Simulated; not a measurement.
# ZrTiS4: the cost of one run

Method: DFT PBE+D3(BJ), scalar-relativistic, plane waves, PAW.

1 further run of the same task is left out (it didn't finish).

**1. Starting point**

It takes space group P-3m1 (No. 164, trigonal). Conventional cell: a = 3.571 Å, b = 3.571 Å, c = 12.296 Å, α = 90.00°, β = 90.00°, γ = 120.00°. Zr (site symmetry -3m) is surrounded by 6 S at 2.56 Å. Ti (site symmetry -3m) has 6 S at 2.47 Å as nearest neighbours. S (site symmetry 3m) has 3 Ti at 2.47 Å as nearest neighbours. Around S (site symmetry 3m) lie 3 Zr at 2.56 Å.

Coordinates:

```
CELL_PARAMETERS angstrom
3.57054 0.00000 0.00000
-1.78527 3.09218 0.00000
0.00000 0.00000 12.29576
ATOMIC_POSITIONS crystal
Zr 0.00000 0.00000 0.50000
Ti 0.00000 0.00000 0.00000
S 0.66667 0.33333 0.88976
S 0.66667 0.33333 0.37664
S 0.33333 0.66667 0.62336
S 0.33333 0.66667 0.11024
```

Source of the structure: the Materials Project (structure only).

(A quick probe on a coarse mesh, which set the mesh and smearing, is not shown.)

**3. The relaxation**

input.yaml

```yaml
crystal:
  lattice:
    - [3.5705441651, 0.0, 0.0]
    - [-1.7852720826, 3.0921819523, 0.0]
    - [0.0, 0.0, 12.29576]
  atoms:
    - { symbol: Zr, position: [0.0, 0.0, 0.5] }
    - { symbol: Ti, position: [0.0, 0.0, 0.0] }
    - { symbol: S, position: [0.66666667, 0.33333333, 0.889757] }
    - { symbol: S, position: [0.66666667, 0.33333333, 0.376641] }
    - { symbol: S, position: [0.33333333, 0.66666667, 0.623359] }
    - { symbol: S, position: [0.33333333, 0.66666667, 0.110243] }
basis:
  ecutwfc: 420
kpoints:
  mp_grid: { grid: [12, 12, 4] }
hamiltonian:
  xc: pbe
  dispersion: d3bj
scf:
  occupations: { method: gaussian, width: 0.02 }
output:
  forces: true
  stress: true
  eigenvalues: true
  write_density: true
  write_potential: true
  elf: true
  volumetric_format: npy
relax:
  adjacent_minimum: "off"
  f_tol: 0.005
  max_steps: 80
  cell: { stress_tol: 0.05 }
```

Launch:

```sh
$ dft run input.yaml --threads 1 --pin off --max-ram 2560MiB --backend cpu --events-out ev --progress --plain --runs-dir out
```

What time and memory should one allow on 1 thread of Intel Xeon 6975P-C (Granite Rapids), shared host?

About 55 s, with a peak of 0.6 GiB.
